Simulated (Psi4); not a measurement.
# SnH2Cl2 (SMILES [Cl][SnH2][Cl]): HSE06/def2-SVPD (core potential)

Aim: the energy change on altering one bond length of SnH2Cl2 at HSE06/def2-SVPD (core potential), from 2 runs. 

The results are computed with Psi4 1.11.

## 1. The system as given

SnH2Cl2 has 5 atoms, charge 0, and is taken as a singlet. SMILES: `[Cl][SnH2][Cl]`. Geometry: relaxed at PBE0-D4/def2-TZVP.

Bond lengths: Cl1–Sn2 2.316 Å, Sn2–Cl3 2.316 Å, Sn2–H4 1.695 Å, Sn2–H5 1.695 Å. Angles: Cl1–Sn2–Cl3 106.5°, Cl1–Sn2–H4 107.8°, Cl1–Sn2–H5 107.8°, Cl3–Sn2–H4 107.8°, Cl3–Sn2–H5 107.8°, H4–Sn2–H5 118.6°.

## 2. A single-point energy at HSE06/def2-SVPD (core potential)

cl2h2sn.xyz reads:

```xyz
5
Cl2H2Sn
Cl    -1.795300    -0.326200     1.206500
Sn     0.192400    -0.102900     0.038600
Cl    -0.250400     1.295500    -1.753900
H      0.602200    -1.626300    -0.582100
H      1.301000     0.686300     1.049400
```

run_ase.py reads:

```python
import numpy as np
from ase.calculators.psi4 import Psi4
from ase.io import read

a = read('cl2h2sn.xyz')
calc = Psi4(atoms=a, method='hse06', basis='def2-SVPD', memory='2200MB', num_threads=1, charge=0, multiplicity=1, label='cl2h2sn')
calc.psi4.set_options({'puream': True, 'e_convergence': 1e-09, 'd_convergence': 1e-08, 'scf_type': 'pk', 'dft_radial_points': 99, 'dft_spherical_points': 590})
a.calc = calc

print(f'energy: {a.get_potential_energy():.6f} eV')
```

Command:

```bash
python run_ase.py
```

cl2h2sn.dat:

```text
[...]
    !!!  WARNING: ECP capability is in beta. Please check occupations closely.  !!!
[...]
  Running in c1 symmetry.
[...]
  Nuclear repulsion =  237.041522240699976
[...]
  Multiplicity = 1
[...]
  Nalpha       = 29
  Nbeta        = 29
[...]
    Number of basis functions: 102
[...]
   @RKS iter   1: -1135.21466776345460   -8.68800e-01   5.79271e-03 ADIIS/DIIS
[...]
   @RKS iter  11: -1135.42939883248732   -1.00044e-11   1.36603e-09 DIIS
[...]
    Orbital Energies [Eh]
    ---------------------
    Doubly Occupied:
       1A   -101.680355     2A   -101.680338     3A     -9.522102
       4A     -9.522093     5A     -7.259562     6A     -7.259550
       7A     -7.253151     8A     -7.253141     9A     -7.252872
      10A     -7.252867    11A     -5.195232    12A     -3.530533
      13A     -3.528450    14A     -3.524157    15A     -1.099386
      16A     -1.095999    17A     -1.091152    18A     -1.088910
      19A     -1.088615    20A     -0.831246    21A     -0.813475
      22A     -0.542363    23A     -0.389573    24A     -0.388416
      25A     -0.384607    26A     -0.331613    27A     -0.330044
      28A     -0.323581    29A     -0.316614
[...]
  @RKS Final Energy: -1135.42939883248732
   => Energetics <=
    Nuclear Repulsion Energy =            237.0415222406999760
    One-Electron Energy =               -2120.2703760240069641
    Two-Electron Energy =                 805.5112385532356711
    DFT Exchange-Correlation Energy =     -57.7117836024163466
    Empirical Dispersion Energy =           0.0000000000000000
    VV10 Nonlocal Energy =                  0.0000000000000000
    Total Energy =                      -1135.4293988324875500
[...]
 Multipole Moments:
 ------------------------------------------------------------------------------------
     Multipole            Electronic (a.u.)      Nuclear  (a.u.)        Total (a.u.)
 ------------------------------------------------------------------------------------
 L = 1.  Multiply by 2.5417464519 to convert [e a0] to [Debye]
 Dipole X            :         28.4650951          -27.5310149            0.9340802
 Dipole Y            :        -13.7621579           13.3106074           -0.4515506
 Dipole Z            :          7.3152317           -7.0751724            0.2400593
 Magnitude           :                                                    1.0649095
[...]
```

The script printed:

```text
energy: -30896.607675 eV
```

Run time: 43 s. Hardware: 1 thread of Intel Xeon Platinum 8259CL at 2.50GHz (Skylake/Cascade Lake), shared host; peak memory 1.2 GiB.

## 3. The distorted shape: energy and forces at HSE06/def2-SVPD (core potential)

job.json reads:

```json
{
 "schema_name": "qcschema_input",
 "schema_version": 1,
 "molecule": {
  "schema_name": "qcschema_molecule",
  "schema_version": 2,
  "symbols": ["Cl", "Sn", "Cl", "H", "H"],
  "geometry": [-3.14160165, -1.40918011, 3.29612078, 0.61460697, -0.98720427, 1.08910964, -0.47318742, 2.44814019, -3.31439065, 1.38901673, -3.86601304, -0.08384337, 2.70955735, 0.50416759, 2.9992448],
  "molecular_charge": 0,
  "molecular_multiplicity": 1,
  "fix_symmetry": "c1"
 },
 "driver": "gradient",
 "model": {
  "method": "hse06",
  "basis": "def2-SVPD"
 },
 "keywords": {
  "puream": true,
  "e_convergence": 1e-09,
  "d_convergence": 1e-08,
  "scf_type": "pk",
  "dft_radial_points": 99,
  "dft_spherical_points": 590,
  "scf_properties": ["MULLIKEN_CHARGES", "MAYER_INDICES", "QUADRUPOLE"]
 }
}
```

Command:

```bash
psi4 --qcschema job.json -n 1 --memory 2200MB
```

stdout, cut to the lines that bear on the results:

```text
[...]
  Running in c1 symmetry.
[...]
  Nuclear repulsion =  210.901318112137432
[...]
  Multiplicity = 1
[...]
  Nalpha       = 29
  Nbeta        = 29
[...]
    Number of basis functions: 102
[...]
   @RKS iter   1: -1135.18926958609018   -9.43626e-01   5.30078e-03 DIIS/ADIIS
[...]
   @RKS iter  11: -1135.38098971622321   -4.54747e-12   4.07625e-09 DIIS
[...]
  @RKS Final Energy: -1135.38098971622321
   => Energetics <=
    Nuclear Repulsion Energy =            210.9013181121374316
    One-Electron Energy =               -2067.8374542351184573
    Two-Electron Energy =                 779.1848169642460107
    DFT Exchange-Correlation Energy =     -57.6296705574881827
    Empirical Dispersion Energy =           0.0000000000000000
    VV10 Nonlocal Energy =                  0.0000000000000000
    Total Energy =                      -1135.3809897162232119
[...]
 Multipole Moments:
 ------------------------------------------------------------------------------------
     Multipole            Electronic (a.u.)      Nuclear  (a.u.)        Total (a.u.)
 ------------------------------------------------------------------------------------
 L = 1.  Multiply by 2.5417464519 to convert [e a0] to [Debye]
 Dipole X            :         30.2074105          -29.1447304            1.0626801
 Dipole Y            :        -19.6082388           18.4068413           -1.2013975
 Dipole Z            :         14.8554614          -13.6076369            1.2478244
 Magnitude           :                                                    2.0321690
 L = 2.  Multiply by 1.3450342976 to convert [e a0^2] to [Debye ang]
 Quadrupole XX       :       -208.5089332          170.6929968          -37.8159363
 Quadrupole XY       :        -24.1841955           23.3596227           -0.8245727
[...]
  Mulliken Charges: (a.u.)
   Center  Symbol    Alpha    Beta     Spin     Total
[...]
  -Total Gradient:
     Atom            X                  Y                   Z
    ------   -----------------  -----------------  -----------------
       1        0.006420119414    -0.000352428581    -0.002250711209
       2        0.004071675693    -0.026021661344     0.035194230154
       3       -0.010358625350     0.030678683947    -0.039048896735
       4        0.000612120285     0.000142187601     0.004640998345
       5       -0.000779887501    -0.004407039704     0.001422861114
[...]
```

The result, in JSON:

```text
{
 "driver": "gradient",
 "model": {
  "method": "hse06",
  "basis": "def2-SVPD"
 },
 "success": true,
 "return_result": [0.006420119414305675, -0.00035242858098570584, -0.0022507112087745418, 0.004071675693298339, -0.02602166134444492, 0.035194230153580947, -0.010358625349520742, 0.03067868394729556, -0.03904889673522986, 0.0006121202845027485, 0.00014218760120746077, 0.004640998345453742, -0.0007798875009801115, -0.004407039703692883, 0.0014228611136321845],
 "properties": {
  "calcinfo_nbasis": 102,
  "calcinfo_nmo": 102,
  "calcinfo_nalpha": 29,
  "calcinfo_nbeta": 29,
  "calcinfo_natom": 5,
  "nuclear_repulsion_energy": 210.90131811213743,
  "return_energy": -1135.3809897162232,
  "return_gradient": [0.006420119414305675, -0.00035242858098570584, -0.0022507112087745418, 0.004071675693298339, -0.02602166134444492, 0.035194230153580947, -0.010358625349520742, 0.03067868394729556, -0.03904889673522986, 0.0006121202845027485, 0.00014218760120746077, 0.004640998345453742, -0.0007798875009801115, -0.004407039703692883, 0.0014228611136321845],
  "scf_one_electron_energy": -2067.8374542351185,
  "scf_two_electron_energy": 779.184816964246,
  "scf_xc_energy": -57.62967055748818,
  "scf_dipole_moment": [1.0626801153626033, -1.2013974591485592, 1.2478244286317004],
  "scf_total_energy": -1135.3809897162232,
  "scf_total_gradient": [0.006420119414305675, -0.00035242858098570584, -0.0022507112087745418, 0.004071675693298339, -0.02602166134444492, 0.035194230153580947, -0.010358625349520742, 0.03067868394729556, -0.03904889673522986, 0.0006121202845027485, 0.00014218760120746077, 0.004640998345453742, -0.0007798875009801115, -0.004407039703692883, 0.0014228611136321845],
  "scf_iterations": 11
 }
}
```

Run time: 66 s. Hardware: 1 thread of Intel Xeon Platinum 8259CL at 2.50GHz (Skylake/Cascade Lake), shared host; peak memory 1.2 GiB.

## 4. Summary of results

At HSE06/def2-SVPD (core potential):

| quantity | value |
| --- | --- |
| first shape: total energy | -1135.42940 Eh |
| first shape: dipole moment | 2.71 D |
| first shape: HOMO energy | -8.62 eV |
| first shape: LUMO energy | -1.97 eV |
| first shape: HOMO–LUMO gap | 6.64 eV |
| distorted shape: total energy | -1135.38099 Eh |
| distorted shape: dipole moment | 5.17 D |
| distorted shape: HOMO energy | -7.65 eV |
| distorted shape: LUMO energy | -4.21 eV |
| distorted shape: HOMO–LUMO gap | 3.44 eV |
| distorted shape: largest force on an atom | 2.609 eV/Å |
| energy change with the Sn2–Cl3 bond stretched from 2.316 to 3.011 Å | 1.317 eV |

What this shows: With the Sn2–Cl3 bond stretched from 2.316 to 3.011 Å the energy rises by 1.32 eV (127 kJ/mol). The first shape isn't relaxed at this level, so the change isn't measured from a minimum. Mulliken charges (distorted shape) run from -0.54 on Cl3 to +1.03 on Sn2; in a basis this large or diffuse they mean little.
